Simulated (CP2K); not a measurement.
# C8H16O2 (isobutyl isobutyrate), step by step, part 2 of 3

CP2K 2026.2. Earlier steps stand in the parts before.

**3. The doublet cation: energy and forces at MNDOD (run 2)**

File molecule.pdb:

```
HETATM    1 C    MOL A   1       7.026   6.748   8.436  1.00  0.00           C
HETATM    2 C    MOL A   1       7.730   8.078   8.101  1.00  0.00           C
HETATM    3 C    MOL A   1       7.456   8.521   6.648  1.00  0.00           C
HETATM    4 C    MOL A   1       7.387   9.235   9.094  1.00  0.00           C
HETATM    5 O    MOL A   1       7.888   8.925  10.376  1.00  0.00           O
HETATM    6 C    MOL A   1       7.755   9.715  11.476  1.00  0.00           C
HETATM    7 O    MOL A   1       7.184  10.800  11.387  1.00  0.00           O
HETATM    8 C    MOL A   1       8.361   9.139  12.773  1.00  0.00           C
HETATM    9 C    MOL A   1       9.895   8.999  12.691  1.00  0.00           C
HETATM   10 C    MOL A   1       7.652   7.847  13.226  1.00  0.00           C
HETATM   11 H    MOL A   1       7.355   6.349   9.417  1.00  0.00           H
HETATM   12 H    MOL A   1       5.923   6.854   8.468  1.00  0.00           H
HETATM   13 H    MOL A   1       7.266   5.972   7.679  1.00  0.00           H
HETATM   14 H    MOL A   1       8.832   7.887   8.169  1.00  0.00           H
HETATM   15 H    MOL A   1       6.384   8.746   6.473  1.00  0.00           H
HETATM   16 H    MOL A   1       8.038   9.428   6.387  1.00  0.00           H
HETATM   17 H    MOL A   1       7.753   7.729   5.931  1.00  0.00           H
HETATM   18 H    MOL A   1       7.846  10.188   8.723  1.00  0.00           H
HETATM   19 H    MOL A   1       6.278   9.396   9.129  1.00  0.00           H
HETATM   20 H    MOL A   1       8.159   9.903  13.569  1.00  0.00           H
HETATM   21 H    MOL A   1      10.363   9.947  12.358  1.00  0.00           H
HETATM   22 H    MOL A   1      10.214   8.199  11.994  1.00  0.00           H
HETATM   23 H    MOL A   1      10.311   8.759  13.691  1.00  0.00           H
HETATM   24 H    MOL A   1       6.552   7.985  13.248  1.00  0.00           H
HETATM   25 H    MOL A   1       7.971   7.575  14.253  1.00  0.00           H
HETATM   26 H    MOL A   1       7.874   6.984  12.567  1.00  0.00           H
END
```

File qs.inp:

```
&GLOBAL
 PROJECT_NAME qs
 RUN_TYPE ENERGY_FORCE
 PRINT_LEVEL MEDIUM
&END GLOBAL

&FORCE_EVAL
 METHOD QS
 &DFT
  CHARGE 1
  MULTIPLICITY 2
  LSD T
  &QS
   METHOD MNDOD
   EPS_DEFAULT 1.0E-10
   &SE
    &COULOMB
     CUTOFF [angstrom] 50
     RC_RANGE [angstrom] 0
    &END COULOMB
    &EXCHANGE
     CUTOFF [angstrom] 50
     RC_RANGE [angstrom] 0
    &END EXCHANGE
   &END SE
  &END QS
  ! isolated system
  &POISSON
   PERIODIC NONE
   POISSON_SOLVER ANALYTIC
  &END POISSON
  &SCF
   SCF_GUESS ATOMIC
   EPS_SCF 1.0E-07
   MAX_SCF 80
   ADDED_MOS 2
   &DIAGONALIZATION
    ALGORITHM STANDARD
   &END DIAGONALIZATION
   &MIXING
    METHOD DIRECT_P_MIXING
    ALPHA 0.4
   &END MIXING
  &END SCF
  &PRINT
   &MOMENTS
    PERIODIC F
    REFERENCE COM
    MAX_MOMENT 1
   &END MOMENTS
   &MO ON
    ENERGIES T
    OCCUPATION_NUMBERS T
    NDIGITS 6
    &EACH
     QS_SCF 0
    &END EACH
    ADD_LAST NUMERIC
   &END MO
   &HIRSHFELD OFF
   &END HIRSHFELD
  &END PRINT
 &END DFT
 &SUBSYS
  &CELL
   ABC 16.4 16.8 20.3
   PERIODIC NONE
  &END CELL
  &TOPOLOGY
   COORD_FILE_NAME molecule.pdb
   COORD_FILE_FORMAT PDB
   CONN_FILE_FORMAT OFF
   &CENTER_COORDINATES
   &END CENTER_COORDINATES
  &END TOPOLOGY
 &END SUBSYS
 &PRINT
  &FORCES ON
  &END FORCES
 &END PRINT
&END FORCE_EVAL
```

The run is started by

```bash
OMP_NUM_THREADS=1 cp2k.psmp -i qs.inp -o qs.out
```

The log of the run:

```text
CP2K| version string:                                       CP2K version 2026.2
 CP2K| Input file name                                                    qs.inp

 GLOBAL| Basis set file name                                           BASIS_SET
 GLOBAL| Potential file name                                           POTENTIAL
 GLOBAL| Coordinate file name                                       molecule.pdb
 GLOBAL| Method name                                                        CP2K
 GLOBAL| Project name                                                         qs
 GLOBAL| Run type                                                   ENERGY_FORCE
 GLOBAL| FFT library                                                       FFTW3
 GLOBAL| Diagonalization library                                       ScaLAPACK
 GLOBAL| Global print level                                               MEDIUM
 GLOBAL| Total number of message passing processes                             1
 GLOBAL| Number of threads for this process                                    1
 GLOBAL| CPU model name                                                  UNKNOWN

 CELL| Volume [angstrom^3]:                                          5593.056000
 CELL| Vector a [angstrom]:      16.400     0.000     0.000   |a| =    16.400000
 CELL| Vector b [angstrom]:       0.000    16.800     0.000   |b| =    16.800000
 CELL| Vector c [angstrom]:       0.000     0.000    20.300   |c| =    20.300000
 CELL| Angle (b,c), alpha [degree]:                                    90.000000
 CELL| Angle (a,c), beta  [degree]:                                    90.000000
 CELL| Angle (a,b), gamma [degree]:                                    90.000000
 CELL| Numerically orthorhombic:                                             YES
 CELL| Periodicity                                                          NONE

                                   2008 - 2015

 SEMIEMPIRICAL|                             Coulomb Integral cutoff/taper values
 SEMIEMPIRICAL| Cutoff [a.u.]                                             94.486
 SEMIEMPIRICAL| Taper  [a.u.]                                             94.486
 SEMIEMPIRICAL| Range  [a.u.]                                              0.000

 SEMIEMPIRICAL|                            Exchange Integral cutoff/taper values
 SEMIEMPIRICAL| Cutoff [a.u.]                                             94.486
 SEMIEMPIRICAL| Taper  [a.u.]                                             94.486
 SEMIEMPIRICAL| Range  [a.u.]                                              0.000

 ATOMIC KIND INFORMATION

  1. Atomic kind: C                                     Number of atoms:       8

     Orbital Basis Set                                             Carbon_STO-6G

       Number of orbital shell sets:                                           2
       Number of orbital shells:                                               2
       Number of primitive Cartesian functions:                               12
       Number of Cartesian basis functions:                                    4
       Number of spherical basis functions:                                    4
       Norm type:                                                              2

     AE Potential information for                                         Carbon
       Gaussian exponent of the core charge distribution:               3.373250
       Electronic configuration (s p d ...):                       2   2   0   0

  2. Atomic kind: O                                     Number of atoms:       2

     Orbital Basis Set                                             Oxygen_STO-6G

       Number of orbital shell sets:                                           2
       Number of orbital shells:                                               2
       Number of primitive Cartesian functions:                               12
       Number of Cartesian basis functions:                                    4
       Number of spherical basis functions:                                    4
       Norm type:                                                              2

     AE Potential information for                                         Oxygen
       Gaussian exponent of the core charge distribution:               3.753049
       Electronic configuration (s p d ...):                       2   4   0   0

  3. Atomic kind: H                                     Number of atoms:      16

     Orbital Basis Set                                           Hydrogen_STO-6G

       Number of orbital shell sets:                                           1
       Number of orbital shells:                                               1
       Number of primitive Cartesian functions:                                6
       Number of Cartesian basis functions:                                    1
       Number of spherical basis functions:                                    1
       Norm type:                                                              2

     AE Potential information for                                       Hydrogen
       Gaussian exponent of the core charge distribution:              12.500000
       Electronic configuration (s p d ...):                       1   0   0   0

 MOLECULE KIND INFORMATION

 All atoms are their own molecule, skipping detailed information

 TOTAL NUMBERS AND MAXIMUM NUMBERS

  Total number of            - Atomic kinds:                                   3
                             - Atoms:                                         26
                             - Shell sets:                                    36
                             - Shells:                                        36
                             - Primitive Cartesian functions:                216
                             - Cartesian basis functions:                     56
                             - Spherical basis functions:                     56

  Maximum angular momentum of the orbital basis functions:                     1

 MODULE QUICKSTEP: ATOMIC COORDINATES IN ANGSTROM

   Atom Kind Element         X             Y             Z       Z(eff)     Mass
      1    1 C     6      7.083000      6.762000      8.494000   4.0000  12.0107
      2    1 C     6      7.787000      8.092000      8.159000   4.0000  12.0107
      3    1 C     6      7.513000      8.535000      6.706000   4.0000  12.0107
      4    1 C     6      7.444000      9.249000      9.152000   4.0000  12.0107
      5    2 O     8      7.945000      8.939000     10.434000   6.0000  15.9994
      6    1 C     6      7.812000      9.729000     11.534000   4.0000  12.0107
[... 18 lines of this table left out ...]
     25    3 H     1      8.028000      7.589000     14.311000   1.0000   1.0079
     26    3 H     1      7.931000      6.998000     12.625000   1.0000   1.0079

 SCF PARAMETERS         Density guess:                                    ATOMIC
                        --------------------------------------------------------
                        max_scf:                                              80
                        max_scf_history:                                       0
                        max_diis:                                              4
                        --------------------------------------------------------
                        eps_scf:                                        1.00E-07
                        eps_scf_history:                                0.00E+00
                        eps_diis:                                       1.00E-01
                        eps_eigval:                                     1.00E-05
                        --------------------------------------------------------
                        level_shift [a.u.]:                             0.000000
                        added MOs                                         2    2
                        --------------------------------------------------------
                        Mixing method:                           DIRECT_P_MIXING
                        --------------------------------------------------------
                        No outer SCF

 PW_GRID| Information for grid number                                          1
 PW_GRID| Cutoff [a.u.]                                                      1.0
 PW_GRID| spherical cutoff:                                                   NO
 PW_GRID|   Bounds   1             -7       7                Points:          15
 PW_GRID|   Bounds   2             -7       7                Points:          15
 PW_GRID|   Bounds   3             -9       8                Points:          18
 PW_GRID| Volume element (a.u.^3)   9.319         Volume (a.u.^3)     37743.8132
 PW_GRID| Grid span                                                    FULLSPACE

 POISSON| Solver                                                        ANALYTIC
 POISSON| Periodicity                                                       NONE

 Extrapolation method: initial_guess

 Spin 1

 Number of electrons:                                                         30
 Number of occupied orbitals:                                                 30
 Number of molecular orbitals:                                                32

 Spin 2

 Number of electrons:                                                         29
 Number of occupied orbitals:                                                 29
 Number of molecular orbitals:                                                31

 Number of orbital functions:                                                 56
 Number of independent orbital functions:                                     56

 SCF WAVEFUNCTION OPTIMIZATION

  Step     Update method      Time    Convergence         Total energy    Change
  ------------------------------------------------------------------------------
     1 P_Mix/Diag. 0.40E+00    0.0     0.42165727       -50.8137433703 -5.08E+01
     2 P_Mix/Diag. 0.40E+00    0.0     0.25446649       -56.9287219374 -6.11E+00
     3 P_Mix/Diag. 0.40E+00    0.0     0.15388101       -61.3826556276 -4.45E+00
     4 P_Mix/Diag. 0.40E+00    0.0     0.09330131       -64.3471313163 -2.96E+00
     5 DIIS/Diag.  0.68E-02    0.0     0.08553065       -66.2348921928 -1.89E+00
     6 DIIS/Diag.  0.32E-02    0.0     0.01953190       -69.2374861954 -3.00E+00
     7 DIIS/Diag.  0.53E-02    0.0     0.00957481       -69.2350144460  2.47E-03
     8 DIIS/Diag.  0.46E-02    0.0     0.03983025       -69.2351389675 -1.25E-04
     9 DIIS/Diag.  0.99E-02    0.0     0.07837511       -69.2286494274  6.49E-03
    10 DIIS/Diag.  0.37E-02    0.0     0.00224950       -69.2399572886 -1.13E-02
    11 DIIS/Diag.  0.37E-02    0.0     0.03201688       -69.2400345035 -7.72E-05
    12 DIIS/Diag.  0.40E-02    0.0     0.00870341       -69.2418335769 -1.80E-03
    13 DIIS/Diag.  0.40E-02    0.0     0.00943409       -69.2414603216  3.73E-04
    14 DIIS/Diag.  0.40E-02    0.0     0.01389497       -69.2417514281 -2.91E-04
    15 DIIS/Diag.  0.41E-02    0.0     0.05729170       -69.2425071145 -7.56E-04
    16 DIIS/Diag.  0.33E-02    0.0     0.00536772       -69.2373156920  5.19E-03
    17 DIIS/Diag.  0.34E-02    0.0     0.04740565       -69.2377560847 -4.40E-04
    18 DIIS/Diag.  0.37E-02    0.0     0.12027517       -69.2396612207 -1.91E-03
    19 P_Mix/Diag. 0.40E+00    0.0     0.01053059       -69.2334799379  6.18E-03
    20 DIIS/Diag.  0.13E-02    0.0     0.01091324       -69.2339538874 -4.74E-04
    21 DIIS/Diag.  0.32E-02    0.0     0.01332692       -69.2348783092 -9.24E-04
    22 DIIS/Diag.  0.33E-02    0.0     0.00407739       -69.2351076732 -2.29E-04
    23 DIIS/Diag.  0.33E-02    0.0     0.00071182       -69.2350739536  3.37E-05
    24 DIIS/Diag.  0.33E-02    0.0     0.01873551       -69.2350705118  3.44E-06
    25 DIIS/Diag.  0.29E-02    0.0     0.01928951       -69.2362512386 -1.18E-03
    26 DIIS/Diag.  0.29E-02    0.0     0.02659095       -69.2374982405 -1.25E-03
    27 DIIS/Diag.  0.31E-02    0.0     0.05255030       -69.2367531424  7.45E-04
    28 DIIS/Diag.  0.29E-02    0.0     0.02747030       -69.2356906428  1.06E-03
    29 DIIS/Diag.  0.33E-02    0.0     0.01169936       -69.2365756568 -8.85E-04
    30 DIIS/Diag.  0.31E-02    0.0     0.03996502       -69.2371850047 -6.09E-04
    31 DIIS/Diag.  0.28E-02    0.0     0.03663673       -69.2385877054 -1.40E-03
    32 DIIS/Diag.  0.30E-02    0.0     0.02074550       -69.2394660370 -8.78E-04
    33 DIIS/Diag.  0.28E-02    0.0     0.09458755       -69.2379809139  1.49E-03
    34 DIIS/Diag.  0.72E-02    0.0     0.02647146       -69.2268273776  1.12E-02
    35 DIIS/Diag.  0.54E-02    0.0     0.03983454       -69.2297740380 -2.95E-03
    36 DIIS/Diag.  0.37E-02    0.0     0.06129107       -69.2315260662 -1.75E-03
    37 DIIS/Diag.  0.36E-02    0.0     0.02950743       -69.2365114768 -4.99E-03
    38 DIIS/Diag.  0.34E-02    0.0     0.02536412       -69.2341625830  2.35E-03
    39 DIIS/Diag.  0.39E-02    0.0     0.03060012       -69.2330893950  1.07E-03
    40 DIIS/Diag.  0.33E-02    0.0     0.07630253       -69.2332936885 -2.04E-04
    41 DIIS/Diag.  0.40E-02    0.0     0.06853970       -69.2383786627 -5.08E-03
    42 DIIS/Diag.  0.36E-02    0.0     0.05749973       -69.2332778035  5.10E-03
    43 DIIS/Diag.  0.38E-02    0.0     0.04060687       -69.2288410342  4.44E-03
    44 DIIS/Diag.  0.68E-02    0.0     0.01407869       -69.2260068128  2.83E-03
    45 DIIS/Diag.  0.63E-02    0.0     0.10761443       -69.2260422868 -3.55E-05
    46 P_Mix/Diag. 0.40E+00    0.0     0.02060721       -69.2361733271 -1.01E-02
    47 DIIS/Diag.  0.17E-02    0.0     0.02578059       -69.2365687350 -3.95E-04
    48 DIIS/Diag.  0.44E-02    0.0     0.01840552       -69.2384449641 -1.88E-03
    49 DIIS/Diag.  0.42E-02    0.0     0.00580927       -69.2372831263  1.16E-03
    50 DIIS/Diag.  0.43E-02    0.0     0.00099655       -69.2376445833 -3.61E-04
    51 DIIS/Diag.  0.43E-02    0.0     0.11779605       -69.2375881287  5.65E-05
    52 P_Mix/Diag. 0.40E+00    0.0     0.01448053       -69.2266104594  1.10E-02
    53 DIIS/Diag.  0.14E-02    0.0     0.01219854       -69.2278464177 -1.24E-03
    54 DIIS/Diag.  0.35E-02    0.0     0.03066296       -69.2293185071 -1.47E-03
    55 DIIS/Diag.  0.35E-02    0.0     0.01136057       -69.2308952915 -1.58E-03
    56 DIIS/Diag.  0.35E-02    0.0     0.00172741       -69.2302185522  6.77E-04
    57 DIIS/Diag.  0.35E-02    0.0     0.04947529       -69.2303366582 -1.18E-04
    58 DIIS/Diag.  0.36E-02    0.0     0.06064133       -69.2346886348 -4.35E-03
    59 DIIS/Diag.  0.40E-02    0.0     0.03826699       -69.2395446373 -4.86E-03
    60 DIIS/Diag.  0.36E-02    0.0     0.01944989       -69.2365432675  3.00E-03
    61 DIIS/Diag.  0.33E-02    0.0     0.02756218       -69.2349842923  1.56E-03
    62 DIIS/Diag.  0.30E-02    0.0     0.02602981       -69.2332588575  1.73E-03
    63 DIIS/Diag.  0.31E-02    0.0     0.00221900       -69.2358702529 -2.61E-03
    64 DIIS/Diag.  0.31E-02    0.0     0.03741476       -69.2357363574  1.34E-04
    65 DIIS/Diag.  0.26E-02    0.0     0.00240342       -69.2326553201  3.08E-03
    66 DIIS/Diag.  0.26E-02    0.0     0.00618431       -69.2328865576 -2.31E-04
    67 DIIS/Diag.  0.25E-02    0.0     0.01455796       -69.2331557622 -2.69E-04
    68 DIIS/Diag.  0.27E-02    0.0     0.03966204       -69.2340942146 -9.38E-04
    69 DIIS/Diag.  0.24E-02    0.0     0.04042445       -69.2311019393  2.99E-03
    70 DIIS/Diag.  0.27E-02    0.0     0.02144266       -69.2335342004 -2.43E-03
    71 DIIS/Diag.  0.23E-02    0.0     0.01324578       -69.2339725965 -4.38E-04
    72 DIIS/Diag.  0.27E-02    0.0     0.00298255       -69.2341888660 -2.16E-04
    73 DIIS/Diag.  0.27E-02    0.0     0.02246830       -69.2344627219 -2.74E-04
    74 DIIS/Diag.  0.28E-02    0.0     0.00376400       -69.2328763889  1.59E-03
    75 DIIS/Diag.  0.28E-02    0.0     0.00700867       -69.2327583437  1.18E-04
    76 DIIS/Diag.  0.28E-02    0.0     0.01514439       -69.2328592624 -1.01E-04
    77 DIIS/Diag.  0.29E-02    0.0     0.07030281       -69.2340682802 -1.21E-03
    78 DIIS/Diag.  0.26E-02    0.0     0.00871080       -69.2287316455  5.34E-03
    79 DIIS/Diag.  0.26E-02    0.0     0.01327329       -69.2295124653 -7.81E-04
    80 DIIS/Diag.  0.24E-02    0.0     0.05478965       -69.2297643083 -2.52E-04

  Leaving inner SCF loop after reaching    80 steps.

  Core-core repulsion energy [eV]:                           7636.03887466105243
  Core Hamiltonian energy [eV]:                             -2921.28451181475657
  Two-electron integral energy [eV]:                       -13197.18410747811504
  Electronic energy [eV]:                                   -9519.87656555381363

  Total energy [eV]:                                        -1883.83769089276143

  Atomic reference energy [eV]:                              1890.84135253139630
  Heat of formation [kcal/mol]:                               161.50828701244774

 *******************************************************************************
 *   ___                                                                       *
 *  /   \                                                                      *
 * [ABORT]                                                                     *
 *  \___/     SCF run NOT converged. To continue the calculation regardless,   *
 *    |             please set the keyword IGNORE_CONVERGENCE_FAILURE.         *
 *  O/|                                                                        *
 * /| |                                                                        *
 * / \                                                            qs_scf.F:702 *
 *******************************************************************************

 ===== Routine Calling Stack =====

            4 scf_env_do_scf
            3 qs_energies
            2 qs_forces
            1 CP2K

Program received signal SIGABRT: Process abort signal.

Backtrace for this error:
#0  0x42b55a73f957 in ???
#1  0x42b57aff4cac in __pthread_kill_implementation
#2  0x42b57af9bfb7 in raise
#3  0x42b57af85d37 in abort
#4  0x42b55ae12d83 in ???
#5  0x42b55ae14297 in ???
#6  0x42b55bce99ab in ???
#7  0x42b55bcf3c7b in ???
#8  0x42b55bb6555b in ???
#9  0x42b55a9f4d13 in ???
#10  0x42b55a7ea0cf in ???
#11  0x42b55b0c745f in ???
#12  0x42b55b0c9d0b in ???
#13  0x42b55a7e0db3 in ???
#14  0x42b55a7def13 in ???
#15  0x42b57af86573 in __libc_start_call_main
#16  0x42b57af86657 in __libc_start_main_impl
#17  0x42b55a7df06f in ???
#18  0xffffffffffffffff in ???
```

Wall time 0.48 s (1 thread of Arm Neoverse V2, shared host).

The iterations ended before the threshold was met.

[end of part 2 of 3]
